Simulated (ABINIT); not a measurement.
Crystal: CrInF3.

```xyz
5
Lattice="3.9733 0.0000 0.0000 0.0000 3.9733 0.0000 0.0000 0.0000 3.9733" Properties=species:S:1:pos:R:3 pbc="T T T"
Cr    0.0000    0.0000    0.0000
In    1.9866    1.9866    1.9866
F     1.9866    0.0000    0.0000
F     0.0000    0.0000    1.9866
F     0.0000    1.9866    0.0000
```

The cell was built by a generator and needn't be a form met in nature.

- Program: ABINIT 10.8.3 (patched build)
- Task: relaxation of cell and atoms
- Functional: PBE
- Potentials or basis: JTH PAW PBE v2.0
- Cutoff: 626 eV
- k mesh: 5 × 5 × 5
- Occupations: fermi-dirac, width 0.05 eV
- Spin: collinear spin, ferromagnetic start
- Starting moments: [3.0, 0.0, 0.0, 0.0, 0.0] μB

At the start: pressure 21.8 GPa; volume 12.55 Å³/atom.

Where does the relaxation end?

Over 5 steps the energy falls by 157.3 meV/atom and the volume is 15.34 Å³/atom (+22.2 %); space group Pm-3m (No. 221, to 0.05 Å); moment 4.00 μB per cell.

Step by step:
| step | energy change (eV) | largest force (eV/Å) | pressure (GPa) | volume (Å³) |
| --- | --- | --- | --- | --- |
| 1 | 0.0000 | 0.0000 | 21.79 | 62.73 |
| 2 | -0.4514 | 0.0000 | 12.53 | 67.00 |
| 3 | -0.7677 | 0.0000 | 2.45 | 74.20 |
| 4 | -0.7858 | 0.0000 | 0.38 | 76.28 |
| 5 | -0.7863 | 0.0000 | 0.01 | 76.68 |

Final structure:
```
Cr In F
1.0
     4.24842    0.00000    0.00000
     0.00000    4.24842    0.00000
     0.00000    0.00000    4.24842
Cr In F
1 1 3
Cartesian
  0.0000 0.0000 0.0000
  2.1242 2.1242 2.1242
  2.1242 0.0000 0.0000
  0.0000 0.0000 2.1242
  0.0000 2.1242 0.0000
```

Caveat: the volume moved by over 15 %; a cell with one magnetic atom can't hold antiferromagnetic order, which such compounds often take.

The PBE cell relaxation behind this (5 atoms in its input) took 10 min of wall time on one thread of Arm Neoverse V1. The command was `abinit run.abi > log 2>&1`. The host was shared with other jobs.
